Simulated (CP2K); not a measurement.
**C3H9BS (BMe2(SMe)) at MNDO**

What is the vertical electron affinity of C3H9BS (BMe2(SMe)) at MNDO? 

The calculation is run with CP2K 2026.2.

2 further runs of the same task are left out: 1 that didn't finish, 1 set aside as unsound or not needed.

### 1 Starting point

C3H9BS has 14 atoms, charge 0, and is taken as a singlet. As SMILES, `CSB(C)C`. The coordinates come from a GFN2-xTB relaxation.

Bond lengths: B1–C2 1.581 Å, B1–C6 1.582 Å, B1–S10 1.778 Å, S10–C11 1.827 Å, C2–H3 1.090 Å, C2–H4 1.088 Å, C2–H5 1.090 Å, C6–H7 1.088 Å, C6–H8 1.091 Å, C6–H9 1.091 Å, C11–H12 1.085 Å, C11–H13 1.084 Å, C11–H14 1.084 Å. Some angles: C2–B1–C6 121.1°, C2–B1–S10 117.3°, C6–B1–S10 121.7°, B1–S10–C11 104.8°, B1–C2–H3 110.9°, B1–C2–H4 113.5°, B1–C2–H5 110.9°, B1–C6–H7 112.4°, B1–C6–H8 111.6°, B1–C6–H9 111.9°.

### 2 Energy and forces at MNDO

File molecule.xyz:

```xyz
14

B      0.556580     0.084520     0.251840
C      1.961680     0.363250     0.920430
H      2.440140     1.232560     0.470110
H      2.653410    -0.472030     0.839080
H      1.849640     0.597730     1.978620
C     -0.590540     1.173390     0.278610
H     -0.281210     2.089370     0.777260
H     -1.479500     0.808330     0.795160
H     -0.915760     1.445640    -0.726460
S      0.323070    -1.497930    -0.524660
C     -1.386070    -1.453260    -1.169190
H     -2.083240    -1.331680    -0.347200
H     -1.559520    -2.401180    -1.665850
H     -1.488670    -0.638730    -1.877750
```

File calc.inp:

```
&GLOBAL
 PROJECT_NAME calc
 RUN_TYPE ENERGY_FORCE
 PRINT_LEVEL MEDIUM
&END
&FORCE_EVAL
 METHOD Quickstep
 &DFT
  &QS
   METHOD MNDO
   EPS_DEFAULT 1.0E-10
   &SE
    &COULOMB
     CUTOFF [angstrom] 50
     RC_RANGE [angstrom] 0
    &END
    &EXCHANGE
     CUTOFF [angstrom] 50
     RC_RANGE [angstrom] 0
    &END
   &END
  &END
  # isolated system
  &POISSON
   PERIODIC NONE
   POISSON_SOLVER ANALYTIC
  &END
  # self-consistent field
  &SCF
   SCF_GUESS ATOMIC
   EPS_SCF 1.0E-06
   MAX_SCF 150
   ADDED_MOS 8
   &DIAGONALIZATION
    ALGORITHM STANDARD
   &END
   &MIXING
    METHOD DIRECT_P_MIXING
    ALPHA 0.4
   &END
  &END
  # extra output
  &PRINT
   &MOMENTS
    PERIODIC F
    REFERENCE COM
    MAX_MOMENT 1
   &END
   &MO ON
    ENERGIES T
    OCCUPATION_NUMBERS T
    NDIGITS 6
    &EACH
     QS_SCF 0
    &END
    ADD_LAST NUMERIC
   &END
   &HIRSHFELD OFF
   &END
  &END
 &END
 &SUBSYS
  &CELL
   ABC 12.7 12.5 11.9
   PERIODIC NONE
  &END
  &TOPOLOGY
   COORD_FILE_NAME molecule.xyz
   COORD_FILE_FORMAT XYZ
   &CENTER_COORDINATES
   &END
  &END
 &END
 &PRINT
  &FORCES ON
  &END
 &END
&END
```

On the command line:

```sh
$ OMP_NUM_THREADS=1 cp2k.psmp calc.inp > calc.out
```

Log:

```text
CP2K| version string:                                       CP2K version 2026.2
[...]
 GLOBAL| Method name                                                        CP2K
[...]
 GLOBAL| Run type                                                   ENERGY_FORCE
[...]
                             - Atoms:                                         14
[...]
                             - Spherical basis functions:                     29
[...]
 Number of electrons:                                                         30
[...]
     1 P_Mix/Diag. 0.40E+00    0.0     0.81466562       -21.1552913718 -2.12E+01
[...]
    17 DIIS/Diag.  0.82E-07    0.0     0.00000013       -29.8462922891 -1.91E-12
  *** SCF run converged in    17 steps ***
  Core-core repulsion energy [eV]:                           2122.10218057764814
  Core Hamiltonian energy [eV]:                             -1227.58205792946933
  Two-electron integral energy [eV]:                        -3413.35807764376386
  Electronic energy [eV]:                                   -2934.26109675135149
  Total energy [eV]:                                         -812.15891617370301
  Atomic reference energy [eV]:                               810.31620775208751
  Heat of formation [kcal/mol]:                               -42.49386906368926
[...]
 SE_DIPOLE| Moment [Debye]          1.29897509      -0.74809937       0.17897907
 SE_DIPOLE| Derivative [a.u.]       0.00000000       0.00000000       0.00000000
 ENERGY| Total FORCE_EVAL ( QS ) energy [hartree]            -29.846292289101044
 FORCES| Atomic forces [hartree/bohr]
 FORCES|   Atom     x               y               z               |f|
 FORCES|      1  1.80956015E-03 -2.12677732E-02 -8.39751852E-03   2.29371097E-02
 FORCES|      2 -2.37096625E-02 -6.58177117E-03 -1.21521721E-02   2.74434527E-02
 FORCES|      3  5.33721460E-03  1.31864701E-02 -1.09176501E-02   1.79322039E-02
 FORCES|      4  9.63477935E-03 -1.33414737E-02 -1.79248085E-03   1.65540593E-02
 FORCES|      5 -5.53876798E-03  1.39234702E-03  1.69600776E-02   1.78958323E-02
 FORCES|      6  1.84142040E-02 -1.64097757E-02  1.05423436E-04   2.46652542E-02
 FORCES|      7  6.40932935E-03  1.32855176E-02  7.86921098E-03   1.67185215E-02
 FORCES|      8 -1.07505623E-02 -7.06794858E-03  1.04942743E-02   1.66030202E-02
 FORCES|      9 -8.47575008E-04  4.23954984E-03 -1.59317631E-02   1.65079751E-02
 FORCES|     10 -4.22040479E-02  4.30439259E-02  2.23380331E-03   6.03237191E-02
 FORCES|     11  5.50360930E-02 -6.76738509E-03  1.85815006E-02   5.84811183E-02
 FORCES|     12 -9.98349154E-03  7.60766304E-05  1.01133619E-02   1.42111217E-02
 FORCES|     13 -1.50335342E-03 -1.31236499E-02 -6.50643957E-03   1.47249453E-02
[...]
```

Wall time 0.47 s (1 thread of Arm Neoverse N1, shared host); peak memory 0.14 GiB.

### 3 The doublet anion

molecule.xyz is that of step 2.

File gas.inp:

```
&FORCE_EVAL
 METHOD QUICKSTEP
 &DFT
  CHARGE -1
  MULTIPLICITY 2
  LSD T
  &QS
   METHOD MNDO
   EPS_DEFAULT 1.0E-10
   &SE
    &COULOMB
     CUTOFF [angstrom] 50
     RC_RANGE [angstrom] 0
    &END COULOMB
    &EXCHANGE
     CUTOFF [angstrom] 50
     RC_RANGE [angstrom] 0
    &END EXCHANGE
   &END SE
  &END QS
  &POISSON
   PERIODIC NONE
   POISSON_SOLVER ANALYTIC
  &END POISSON
  &SCF
   SCF_GUESS ATOMIC
   EPS_SCF 1.0E-06
   MAX_SCF 40
   &OT ON
    MINIMIZER CG
    PRECONDITIONER FULL_SINGLE_INVERSE
   &END OT
   &OUTER_SCF
    EPS_SCF 1.0E-06
    MAX_SCF 8
   &END OUTER_SCF
  &END SCF
  &PRINT
   &MOMENTS
    PERIODIC F
    REFERENCE COM
    MAX_MOMENT 1
   &END MOMENTS
   &MO_CUBES
    NLUMO 1
    NHOMO -1
    WRITE_CUBE F
   &END MO_CUBES
   &HIRSHFELD OFF
   &END HIRSHFELD
  &END PRINT
 &END DFT
 &SUBSYS
  &CELL
   ABC [angstrom] 12.7 12.5 11.9
   PERIODIC NONE
  &END CELL
  &TOPOLOGY
   COORD_FILE_NAME molecule.xyz
   COORD_FILE_FORMAT XYZ
   &CENTER_COORDINATES
   &END CENTER_COORDINATES
  &END TOPOLOGY
 &END SUBSYS
 &PRINT
  &FORCES ON
  &END FORCES
 &END PRINT
&END FORCE_EVAL
&GLOBAL
 PROJECT gas
 RUN_TYPE ENERGY_FORCE
 PRINT_LEVEL MEDIUM
&END GLOBAL
```

On the command line:

```sh
$ OMP_NUM_THREADS=1 cp2k.psmp gas.inp > gas.out
```

Log, cut to the lines that bear on the results:

```text
CP2K| version string:                                       CP2K version 2026.2
[...]
 GLOBAL| Method name                                                        CP2K
[...]
 GLOBAL| Run type                                                   ENERGY_FORCE
[...]
                             - Atoms:                                         14
[...]
                             - Spherical basis functions:                     29
[...]
 Number of electrons:                                                         16
[...]
     1 OT CG       0.80E-01    0.0     0.13435029       -22.8125241809 -2.28E+01
[...]
    38 OT CG       0.65E+00    0.0     0.00000093       -29.8390632337 -3.36E-10
  *** SCF run converged in    38 steps ***
  Core-core repulsion energy [eV]:                           2122.10218057764814
  Core Hamiltonian energy [eV]:                             -1236.43520038681868
  Two-electron integral energy [eV]:                        -3395.25836752854048
  Electronic energy [eV]:                                   -2934.06438415108914
  Total energy [eV]:                                         -811.96220357344077
  Atomic reference energy [eV]:                               810.31620775208751
  Heat of formation [kcal/mol]:                               -37.95756837679346
[...]
 SE_DIPOLE| Moment [Debye]          2.09165313       1.62286149       1.51336582
 SE_DIPOLE| Derivative [a.u.]       0.00000000       0.00000000       0.00000000
 *** WARNING in qs_scf_post_se.F:140 :: Printing of MO cube files not ***
 *** implemented for Semi-Empirical method.                           ***
 ENERGY| Total FORCE_EVAL ( QS ) energy [hartree]            -29.839063233906700
[...]
```

It took 2.9 s on 1 thread of Arm Neoverse N1, shared host; peak memory 0.14 GiB.

### 4 Summary of results

Level: MNDO.

| quantity | value |
| --- | --- |
| singlet C3H9BS: total energy | -29.84629 Eh |
| singlet C3H9BS: dipole moment | 1.51 D |
| singlet C3H9BS: HOMO energy | -10.16 eV |
| singlet C3H9BS: LUMO energy | 0.63 eV |
| singlet C3H9BS: HOMO–LUMO gap | 10.80 eV |
| singlet C3H9BS: heat of formation at this unrelaxed shape | -42.5 kcal/mol |
| singlet C3H9BS: largest force on an atom | 3.102 eV/Å |
| doublet anion: total energy | -29.83906 Eh |
| doublet anion: heat of formation at this unrelaxed shape | -38.0 kcal/mol |
| doublet anion: largest force on an atom | 3.559 eV/Å |
| vertical electron affinity (to the doublet anion) | -0.197 eV |

**Reading.** The anion lies 0.20 eV (19.0 kJ/mol) above the neutral: the electron isn't bound at this level. The largest force (singlet C3H9BS) is 3.10 eV/Å: the shape isn't a stationary point for this species at this level.
